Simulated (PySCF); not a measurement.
# C5H6O3: a tour of settings

Aim: see how C5H6O3 (`O=COC1=CCOC1`) answers to the choice of functional, basis, grid and SCF options.

The runs use PySCF 2.14.0, with density-fitted response routines of our own; the level of theory stands in each step. All values are computed, except where a source is named. Atoms count from 0, in the outputs and in this text.

## Step 1: The starting structure

14 atoms, charge 0, multiplicity 1; geometry from: GFN2-xTB.

Bonds of the start (Å): O0–C1 1.19, C1–O2 1.33, O2–C3 1.37, C3–C4 1.33, C4–C5 1.49, C5–O6 1.42, O6–C7 1.41, C7–C3 1.51, C1–H8 1.10, C4–H9 1.07, C5–H10 1.10, C5–H11 1.10, C7–H12 1.10, C7–H13 1.10.

## Step 2: Spin-spin couplings: PBE0/Sadlej pVTZ

The job: settings as JSON, then the geometry in Å.

```
{"job": {"kind": "j", "xc": "PBE0", "basis": "Sadlej pVTZ"}, "charge": 0, "multiplicity": 1}
O      2.643347     0.441220     1.007201
C      2.511114    -0.549276     0.356051
O      1.404042    -1.000263    -0.226442
C      0.216803    -0.315578    -0.133103
C     -0.112368     0.823094     0.461926
C     -1.564828     1.081675     0.220288
O     -2.035544    -0.013711    -0.558330
C     -0.981276    -0.916716    -0.819360
H      3.319904    -1.265581     0.133404
H      0.510619     1.485142     1.029144
H     -1.727895     2.017634    -0.331433
H     -2.135465     1.133199     1.157346
H     -1.225580    -1.909009    -0.416425
H     -0.823550    -1.012303    -1.902433
```

With the program's defaults for keys left out, this is: PBE0/Sadlej pVTZ indirect spin-spin coupling, non-relativistic, gas phase.

Run with:

```
> OMP_NUM_THREADS=1 python probes_run.py task.json out
```

One launch serves the whole session: the jobs run in the order shown.

Output:

```text
coarse grid: 12408 points
cycle   1  E = -419.2238865234  dE =  1.620e+00  |g| = 9.399e-01  |ddm| = 3.921e+01
cycle   2  E = -418.7706879158  dE =  4.532e-01  |g| = 1.797e+00  |ddm| = 6.025e+00
cycle   3  E = -419.3847209141  dE = -6.140e-01  |g| = 2.818e-01  |ddm| = 3.480e+00
cycle   4  E = -419.3984939880  dE = -1.377e-02  |g| = 9.996e-02  |ddm| = 9.775e-01
cycle   5  E = -419.4002339520  dE = -1.740e-03  |g| = 2.061e-02  |ddm| = 4.328e-01
cycle   6  E = -419.4003127387  dE = -7.879e-05  |g| = 9.047e-03  |ddm| = 1.927e-01
cycle   7  E = -419.4003323888  dE = -1.965e-05  |g| = 1.952e-03  |ddm| = 3.675e-02
cycle   8  E = -419.4003332199  dE = -8.312e-07  |g| = 6.175e-04  |ddm| = 9.160e-03
final grid: 121896 points
cycle   9  E = -419.4179204355  dE = -2.222e-05  |g| = 1.380e-02  |ddm| = 7.117e-01
cycle  10  E = -419.4178700265  dE =  5.041e-05  |g| = 2.146e-02  |ddm| = 1.633e-01
cycle  11  E = -419.4179551742  dE = -8.515e-05  |g| = 1.990e-03  |ddm| = 7.860e-02
cycle  12  E = -419.4179559126  dE = -7.384e-07  |g| = 5.211e-04  |ddm| = 8.280e-03
cycle  13  E = -419.4179559575  dE = -4.489e-08  |g| = 1.883e-04  |ddm| = 2.275e-03
cycle  14  E = -419.4179559652  dE = -7.754e-09  |g| = 5.091e-05  |ddm| = 1.183e-03
cycle  15  E = -419.4179559658  dE = -5.540e-10  |g| = 1.712e-05  |ddm| = 3.382e-04
converged SCF energy = -419.4179559658

Indirect spin-spin couplings (Hz)
  i      j    bonds     total        FC       PSO       DSO        SD
  0 O    1 C    1     33.288    20.494    12.888    -0.094         -
  0 O    3 C    3     -0.542    -0.616     0.078    -0.004         -
  0 O    4 C    4     -2.743    -2.326    -0.384    -0.033         -
  0 O    5 C    5     -0.489    -0.416    -0.090     0.017         -
  0 O    8 H    2     -6.571    -8.441     1.464     0.406         -
  0 O    9 H    5     -0.233    -0.468     0.518    -0.284         -
  0 O   12 H    5      0.157     0.055    -0.044     0.147         -
  0 O   13 H    5      0.156     0.053    -0.046     0.148         -
  1 C    2 O    1     40.690    34.901     5.957    -0.169         -
  1 C    3 C    2     -4.985    -4.684    -0.289    -0.012         -
  1 C    4 C    3      1.145     1.392    -0.249     0.002         -
  1 C    5 C    4     -0.391    -0.349     0.019    -0.060         -
  1 C    6 O    4      0.199     0.224    -0.065     0.040         -
  1 C    7 C    3      2.885     2.888     0.067    -0.070         -
  1 C    8 H    1    214.128   213.678    -0.851     1.300         -
  1 C    9 H    4     -0.500    -0.262    -0.230    -0.008         -
  1 C   12 H    4     -0.513    -0.425     0.157    -0.245         -
  1 C   13 H    4     -0.522    -0.434     0.158    -0.247         -
  2 O    3 C    1     28.695    26.837     2.043    -0.184         -
  2 O    4 C    2      4.665     3.049     1.597     0.018         -
  2 O    5 C    3     -1.131    -1.342     0.172     0.039         -
  2 O    7 C    2    -12.873   -13.170     0.323    -0.026         -
  2 O    8 H    2    -42.543   -43.250     0.647     0.060         -
  2 O    9 H    3      0.174    -0.222     0.314     0.081         -
  2 O   12 H    3      0.654     0.711    -0.006    -0.052         -
  2 O   13 H    3      0.665     0.723    -0.007    -0.052         -
  3 C    4 C    1     83.123    91.021    -8.221     0.322         -
  3 C    5 C    2      8.365     8.121     0.189     0.055         -
  3 C    6 O    2      2.128     1.887     0.266    -0.026         -
  3 C    7 C    1     50.518    51.610    -1.426     0.334         -
  3 C    8 H    3      7.777     8.119     0.201    -0.544         -
  3 C    9 H    2     -2.291    -0.877    -1.132    -0.283         -
  3 C   10 H    3      5.604     5.777     0.093    -0.266         -
  3 C   11 H    3      5.655     5.828     0.097    -0.270         -
  3 C   12 H    2     -7.062    -7.065    -0.098     0.100         -
  3 C   13 H    2     -7.045    -7.048    -0.098     0.101         -
  4 C    5 C    1     37.530    38.905    -1.645     0.270         -
  4 C    6 O    2      0.979     0.620     0.363    -0.005         -
  4 C    7 C    2      8.215     8.376    -0.180     0.019         -
  4 C    9 H    1    162.579   161.974    -0.487     1.092         -
  4 C   10 H    2     -4.986    -4.849    -0.090    -0.048         -
  4 C   11 H    2     -4.955    -4.814    -0.091    -0.050         -
  4 C   12 H    3      3.541     3.752     0.146    -0.358         -
  4 C   13 H    3      3.525     3.736     0.146    -0.356         -
  5 C    6 O    1     24.675    25.927    -1.113    -0.138         -
  5 C    7 C    2     -0.557    -0.206    -0.336    -0.015         -
  5 C    8 H    5      1.004     1.090     0.229    -0.315         -
  5 C    9 H    2      9.856    10.082    -0.024    -0.202         -
  5 C   10 H    1    133.688   132.895    -0.237     1.029         -
  5 C   11 H    1    133.977   133.188    -0.239     1.028         -
  5 C   12 H    3      1.027     1.235     0.216    -0.424         -
  5 C   13 H    3      0.888     1.095     0.213    -0.420         -
  6 O    7 C    1     26.070    26.701    -0.489    -0.142         -
  6 O    9 H    3     -1.425    -1.567    -0.138     0.280         -
  6 O   10 H    2     -7.928    -7.426    -0.572     0.070         -
  6 O   11 H    2     -8.069    -7.562    -0.576     0.070         -
  6 O   12 H    2     -8.076    -7.628    -0.518     0.070         -
  6 O   13 H    2     -8.005    -7.560    -0.517     0.071         -
  7 C    8 H    4      1.272     1.320     0.220    -0.268         -
  7 C    9 H    3      6.218     6.409     0.308    -0.498         -
  7 C   10 H    3      0.123     0.314     0.229    -0.419         -
  7 C   11 H    3      0.290     0.482     0.234    -0.425         -
  7 C   12 H    1    134.150   133.304    -0.255     1.101         -
  7 C   13 H    1    134.011   133.164    -0.254     1.101         -
  8 H    9 H    5      0.267     0.760     1.081    -1.574         -
  8 H   10 H    6     -0.700    -0.391     0.814    -1.123         -
  8 H   11 H    6     -0.700    -0.389     0.817    -1.128         -
  9 H   10 H    3      2.492     2.630     0.540    -0.678         -
  9 H   11 H    3      2.495     2.631     0.536    -0.672         -
  9 H   12 H    4     -3.253    -2.664     1.290    -1.879         -
  9 H   13 H    4     -3.270    -2.682     1.289    -1.877         -
 10 H   11 H    2    -11.854   -11.439     1.594    -2.009         -
 10 H   12 H    4      6.787     7.423     1.677    -2.313         -
 10 H   13 H    4      4.265     4.573     0.746    -1.054         -
 11 H   12 H    4      4.095     4.411     0.768    -1.083         -
 11 H   13 H    4      6.741     7.376     1.677    -2.312         -
 12 H   13 H    2    -10.719   -10.362     1.477    -1.834         -
```

Run time: 49 s. Hardware: 1 thread of Arm Neoverse V2, shared host; peak memory 1 GiB.

The basis is not made for couplings: without tight functions at the nuclei these values are rough.

Couplings of 1 Hz or more, nine at most for each number of bonds, with means over like pairs (isotopes 13C, 1H, 17O):

```csv
pair,bonds,J (Hz),Fermi contact (Hz),dihedral (°)
C1–H8,1,214.1,213.7,–
C4–H9,1,162.6,162.0,–
C7–H12,1,134.1,133.2,–
C5–H10,1,133.8,133.0,–
C3–C4,1,83.1,91.0,–
C3–C7,1,50.5,51.6,–
C1–O2,1,40.7,34.9,–
C4–C5,1,37.5,38.9,–
O0–C1,1,33.3,20.5,–
O2–H8,2,-42.5,-43.2,–
O2–C7,2,-12.9,-13.2,–
H10–H11,2,-11.9,-11.4,–
H12–H13,2,-10.7,-10.4,–
C5–H9,2,9.9,10.1,–
C3–C5,2,8.4,8.1,–
C4–C7,2,8.2,8.4,–
O6–H12,2,-8.0,-7.6,–
O6–H10,2,-8.0,-7.5,–
C3–H8,3,7.8,8.1,-180
C7–H9,3,6.2,6.4,180
C3–H10,3,5.6,5.8,-119
C4–H12,3,3.5,3.7,-119
C1–C7,3,2.9,2.9,-180
H9–H10,3,2.5,2.6,61
O6–H9,3,-1.4,-1.6,-180
C1–C4,3,1.1,1.4,1
O2–C5,3,-1.1,-1.3,180
H10–H12,4,6.8,7.4,–
H10–H13,4,4.2,4.5,–
H9–H12,4,-3.3,-2.7,–
O0–C4,4,-2.7,-2.3,–
C7–H8,4,1.3,1.3,–
```

Where two rows join the same classes of atoms, they are the two kinds of pair (J and J′ of an AA′XX′ pattern), each a mean over its own pairs alone.

The spin-dipole term was not solved, so all couplings lack that part.

The response was solved for the nuclei of C, H alone, so couplings that need other nuclei can be missing.

Quadrupole couplings from the field gradients of the same density:

```csv
atom,isotope,eQq/h (MHz),η
O6,17O,12.0,0.96
O0,17O,9.774,0.21
O2,17O,-9.432,0.15
```

## Step 3: Indirect couplings: BHandHLYP/6-31G

Same as in step 2 but for these lines:

```diff
@@ -1,2 +1,2 @@
-{"job": {"kind": "j", "xc": "PBE0", "basis": "Sadlej pVTZ"}, "charge": 0, "multiplicity": 1}
+{"job": {"kind": "j", "xc": "BHandHLYP", "basis": "6-31G"}, "charge": 0, "multiplicity": 1}
 O      2.643347     0.441220     1.007201
```

Level: BHandHLYP/6-31G indirect spin-spin coupling, non-relativistic, gas phase.

Output:

```text
coarse grid: 12408 points
cycle   1  E = -419.2146741475  dE =  2.005e+00  |g| = 9.391e-01  |ddm| = 3.819e+00
cycle   2  E = -419.0376873817  dE =  1.770e-01  |g| = 1.390e+00  |ddm| = 2.003e+00
cycle   3  E = -419.4064294595  dE = -3.687e-01  |g| = 1.905e-01  |ddm| = 1.262e+00
cycle   4  E = -419.4128575815  dE = -6.428e-03  |g| = 6.254e-02  |ddm| = 1.940e-01
cycle   5  E = -419.4136101537  dE = -7.526e-04  |g| = 9.551e-03  |ddm| = 5.793e-02
cycle   6  E = -419.4136307474  dE = -2.059e-05  |g| = 4.757e-03  |ddm| = 1.341e-02
cycle   7  E = -419.4136371749  dE = -6.428e-06  |g| = 1.127e-03  |ddm| = 7.802e-03
final grid: 121896 points
cycle   8  E = -419.3710510013  dE = -5.594e-06  |g| = 2.424e-03  |ddm| = 9.937e-03
cycle   9  E = -419.3710512653  dE = -2.640e-07  |g| = 2.397e-03  |ddm| = 4.246e-03
cycle  10  E = -419.3710525261  dE = -1.261e-06  |g| = 3.260e-04  |ddm| = 2.149e-03
cycle  11  E = -419.3710525516  dE = -2.543e-08  |g| = 9.518e-05  |ddm| = 3.612e-04
cycle  12  E = -419.3710525545  dE = -2.907e-09  |g| = 5.164e-05  |ddm| = 2.041e-04
cycle  13  E = -419.3710525551  dE = -6.246e-10  |g| = 1.872e-05  |ddm| = 5.277e-05
converged SCF energy = -419.3710525551

Indirect spin-spin couplings (Hz)
  i      j    bonds     total        FC       PSO       DSO        SD
  0 O    1 C    1     16.442     2.414    14.163    -0.135         -
  0 O    3 C    3      0.535     0.444     0.101    -0.009         -
  0 O    4 C    4     -3.576    -3.123    -0.420    -0.033         -
  0 O    5 C    5     -0.407    -0.343    -0.080     0.016         -
  0 O    7 C    4     -0.189    -0.211    -0.011     0.034         -
  0 O    8 H    2     -4.381    -6.683     1.947     0.355         -
  0 O   10 H    6     -0.371    -0.432    -0.006     0.067         -
  0 O   11 H    6     -0.371    -0.430    -0.007     0.066         -
  0 O   12 H    5      0.439     0.289     0.011     0.139         -
  0 O   13 H    5      0.438     0.287     0.011     0.140         -
  1 C    2 O    1     26.065    20.323     5.929    -0.187         -
  1 C    3 C    2     -4.853    -4.503    -0.344    -0.005         -
  1 C    4 C    3      0.787     1.026    -0.245     0.006         -
  1 C    5 C    4     -0.475    -0.418     0.001    -0.058         -
  1 C    6 O    4      0.172     0.174    -0.039     0.037         -
  1 C    7 C    3      3.196     3.239     0.026    -0.069         -
  1 C    8 H    1    240.755   239.613    -0.151     1.293         -
  1 C    9 H    4     -0.561    -0.303    -0.264     0.006         -
  1 C   12 H    4     -0.735    -0.536     0.041    -0.241         -
  1 C   13 H    4     -0.745    -0.544     0.042    -0.243         -
  2 O    3 C    1     12.257    10.365     2.093    -0.201         -
  2 O    4 C    2      2.560     0.829     1.719     0.012         -
  2 O    5 C    3     -0.858    -1.042     0.147     0.037         -
  2 O    7 C    2    -10.214   -10.425     0.236    -0.025         -
  2 O    8 H    2    -41.889   -42.654     0.720     0.045         -
  2 O    9 H    3      0.558     0.103     0.394     0.062         -
  2 O   10 H    4     -0.303    -0.435    -0.027     0.159         -
  2 O   11 H    4     -0.308    -0.442    -0.027     0.161         -
  2 O   12 H    3      0.821     0.920    -0.049    -0.049         -
  2 O   13 H    3      0.832     0.931    -0.050    -0.050         -
  3 C    4 C    1    109.707   117.199    -7.817     0.326         -
  3 C    5 C    2      1.083     0.822     0.205     0.056         -
  3 C    6 O    2      0.902     0.626     0.309    -0.033         -
  3 C    7 C    1     70.841    71.629    -1.119     0.332         -
  3 C    8 H    3      8.861     9.415    -0.024    -0.529         -
  3 C    9 H    2    -14.078   -12.558    -1.246    -0.274         -
  3 C   10 H    3     14.553    14.794     0.020    -0.261         -
  3 C   11 H    3     14.495    14.738     0.022    -0.265         -
  3 C   12 H    2    -15.113   -15.212    -0.010     0.109         -
  3 C   13 H    2    -15.106   -15.205    -0.010     0.110         -
  4 C    5 C    1     59.079    60.116    -1.308     0.270         -
  4 C    6 O    2      0.503     0.144     0.371    -0.013         -
  4 C    7 C    2     -0.121     0.011    -0.155     0.022         -
  4 C    8 H    4     -0.594    -0.195    -0.004    -0.394         -
  4 C    9 H    1    194.233   193.058     0.039     1.136         -
  4 C   10 H    2    -14.125   -14.049    -0.039    -0.037         -
  4 C   11 H    2    -14.030   -13.950    -0.040    -0.040         -
  4 C   12 H    3     12.015    12.318     0.044    -0.347         -
  4 C   13 H    3     12.027    12.329     0.043    -0.345         -
  5 C    6 O    1     15.059    16.337    -1.123    -0.155         -
  5 C    7 C    2     -0.586    -0.185    -0.393    -0.009         -
  5 C    8 H    5      0.924     1.115     0.120    -0.311         -
  5 C    9 H    2      5.077     5.241     0.033    -0.197         -
  5 C   10 H    1    175.984   174.629     0.281     1.074         -
  5 C   11 H    1    176.144   174.791     0.280     1.073         -
  5 C   12 H    3     -0.311     0.031     0.068    -0.411         -
  5 C   13 H    3     -0.455    -0.115     0.066    -0.406         -
  6 O    7 C    1     16.198    16.913    -0.555    -0.160         -
  6 O    9 H    3     -1.720    -1.884    -0.099     0.264         -
  6 O   10 H    2     -8.923    -8.366    -0.608     0.051         -
  6 O   11 H    2     -9.031    -8.470    -0.612     0.050         -
  6 O   12 H    2     -9.254    -8.747    -0.556     0.049         -
  6 O   13 H    2     -9.190    -8.685    -0.555     0.050         -
  7 C    8 H    4      0.794     0.950     0.111    -0.267         -
  7 C    9 H    3      7.654     7.958     0.186    -0.491         -
  7 C   10 H    3     -1.403    -1.070     0.073    -0.406         -
  7 C   11 H    3     -1.215    -0.878     0.075    -0.412         -
  7 C   12 H    1    179.254   177.830     0.281     1.142         -
  7 C   13 H    1    179.159   177.734     0.282     1.143         -
  8 H    9 H    5     -0.232     0.907     0.409    -1.548         -
  8 H   10 H    6     -1.156    -0.431     0.383    -1.108         -
  8 H   11 H    6     -1.156    -0.428     0.385    -1.113         -
  8 H   12 H    5     -0.348     0.184     0.264    -0.796         -
  8 H   13 H    5     -0.345     0.185     0.263    -0.794         -
  9 H   10 H    3      5.145     5.500     0.275    -0.630         -
  9 H   11 H    3      5.135     5.486     0.273    -0.624         -
  9 H   12 H    4     -6.562    -5.351     0.639    -1.850         -
  9 H   13 H    4     -6.584    -5.374     0.639    -1.849         -
 10 H   11 H    2    -24.432   -23.527     0.971    -1.877         -
 10 H   12 H    4      8.551    10.042     0.788    -2.278         -
 10 H   13 H    4      5.742     6.510     0.262    -1.030         -
 11 H   12 H    4      5.524     6.311     0.272    -1.059         -
 11 H   13 H    4      8.484     9.975     0.787    -2.278         -
 12 H   13 H    2    -22.842   -22.106     0.970    -1.705         -
```

Wall time 9.3 s (1 thread of Arm Neoverse V2, shared host); peak memory 0.55 GiB.

This basis has no tight s functions, so the Fermi-contact terms are rough.

This run: J(C1,H8) 240.8 Hz, J(C4,H9) 194.2 Hz, J(C7,H12) 179.2 Hz (means over like pairs).

## Step 4: Excited states and response: HSE06/6-311+G(2d,p)

Same as in step 3 but for these lines:

```diff
@@ -1,2 +1,2 @@
-{"job": {"kind": "j", "xc": "BHandHLYP", "basis": "6-31G"}, "charge": 0, "multiplicity": 1}
+{"job": {"kind": "uv", "xc": "HSE06", "basis": "6-311+G(2d,p)", "nstates": 6, "ntriplets": 5, "tda": false}, "charge": 0, "multiplicity": 1}
 O      2.643347     0.441220     1.007201
```

Level: TDDFT HSE06/6-311+G(2d,p), vertical, gas phase, core orbitals frozen in the response.

Output:

```text
coarse grid: 12408 points
cycle   1  E = -419.2822127311  dE =  1.567e+00  |g| = 9.954e-01  |ddm| = 3.795e+00
cycle   2  E = -418.7097327102  dE =  5.725e-01  |g| = 1.978e+00  |ddm| = 2.535e+00
cycle   3  E = -419.4406214703  dE = -7.309e-01  |g| = 3.526e-01  |ddm| = 1.890e+00
cycle   4  E = -419.4618786082  dE = -2.126e-02  |g| = 1.226e-01  |ddm| = 3.541e-01
cycle   5  E = -419.4642636736  dE = -2.385e-03  |g| = 2.798e-02  |ddm| = 1.020e-01
cycle   6  E = -419.4643998153  dE = -1.361e-04  |g| = 1.297e-02  |ddm| = 3.361e-02
cycle   7  E = -419.4644397561  dE = -3.994e-05  |g| = 3.120e-03  |ddm| = 1.429e-02
cycle   8  E = -419.4644419421  dE = -2.186e-06  |g| = 7.647e-04  |ddm| = 3.455e-03
final grid: 121896 points
cycle   9  E = -419.4697299366  dE = -7.169e-05  |g| = 7.480e-03  |ddm| = 1.149e-01
cycle  10  E = -419.4697163289  dE =  1.361e-05  |g| = 1.128e-02  |ddm| = 1.509e-02
cycle  11  E = -419.4697391027  dE = -2.277e-05  |g| = 1.102e-03  |ddm| = 9.364e-03
cycle  12  E = -419.4697393029  dE = -2.003e-07  |g| = 5.609e-04  |ddm| = 1.636e-03
cycle  13  E = -419.4697393517  dE = -4.880e-08  |g| = 2.568e-04  |ddm| = 5.493e-04
cycle  14  E = -419.4697393549  dE = -3.155e-09  |g| = 4.085e-05  |ddm| = 2.297e-04
cycle  15  E = -419.4697393552  dE = -3.120e-10  |g| = 1.352e-05  |ddm| = 5.087e-05
converged SCF energy = -419.4697393552

Static polarisability (au): isotropic 66.949, principal 46.793 71.469 82.586

Singlet excitations
state   eV       nm        f      main configurations
  1   5.2133    237.8   0.07616   H->L 0.98
  2   5.6527    219.3   0.00179   H-2->L 0.95
  3   6.1663    201.1   0.00375   H->L+1 0.94
  4   6.2480    198.4   0.05872   H-1->L 0.85, H->L+3 0.12
  5   6.5548    189.2   0.00045   H->L+2 0.78, H->L+5 0.10
  6   6.7992    182.4   0.09794   H->L+3 0.75, H-1->L 0.13

Triplet excitations (Tamm-Dancoff, eV): 4.0743 5.0841 5.5632 5.7996 6.0552
```

Wall time 73 s (1 thread of Arm Neoverse V2, shared host); peak memory 1.2 GiB.

The orbitals next to the gap, with their largest atomic shares:

```csv
orbital,eV,atoms
HOMO−3,-9.21,"O6 48 %, C5 13 %, C4 13 %"
HOMO−2,-8.27,"O0 64 %, C1 15 %, O2 8 %"
HOMO−1,-7.70,"O6 43 %, C4 18 %, C3 14 %"
HOMO,-6.56,"C4 20 %, O6 19 %, C3 17 %"
LUMO,-1.16,"C1 44 %, O0 22 %, C4 12 %"
LUMO+1,0.03,"C7 22 %, C1 20 %, C5 16 %"
LUMO+2,0.38,"C1 30 %, C5 19 %, C4 14 %"
```

With each of the 6 states as a Gaussian band of 0.4 eV half-width at 1/e, the curve within the window shown has maxima at 238 nm (ε 3,100), 185 nm (ε 4,400) L/(mol cm). Beyond the last state computed it falls off for lack of states. The curve at chosen wavelengths:

| nm | ε (L/mol/cm) |
| --- | --- |
| 175 | 2289 |
| 179 | 3632 |
| 183 | 4373 |
| 186 | 4413 |
| 190 | 4076 |
| 194 | 3657 |
| 198 | 3233 |
| 201 | 2849 |
| 205 | 2235 |
| 209 | 1633 |
| 213 | 1232 |
| 216 | 1138 |
| 220 | 1309 |
| 224 | 1746 |
| 228 | 2300 |
| 231 | 2684 |
| 235 | 3028 |
| 239 | 3100 |
| 243 | 2896 |
| 246 | 2603 |
| 250 | 2111 |
| 254 | 1594 |
| 258 | 1129 |
| 261 | 839 |
| 265 | 539 |
| 269 | 330 |

Ground-state properties from the same run:

```csv
property,computed
dipole moment (D),1.05
polarisability (Å³),9.92
HOMO–LUMO gap (eV),5.40
−ε(HOMO) (eV),6.56
```

(Part 1 of 2 ends here.)
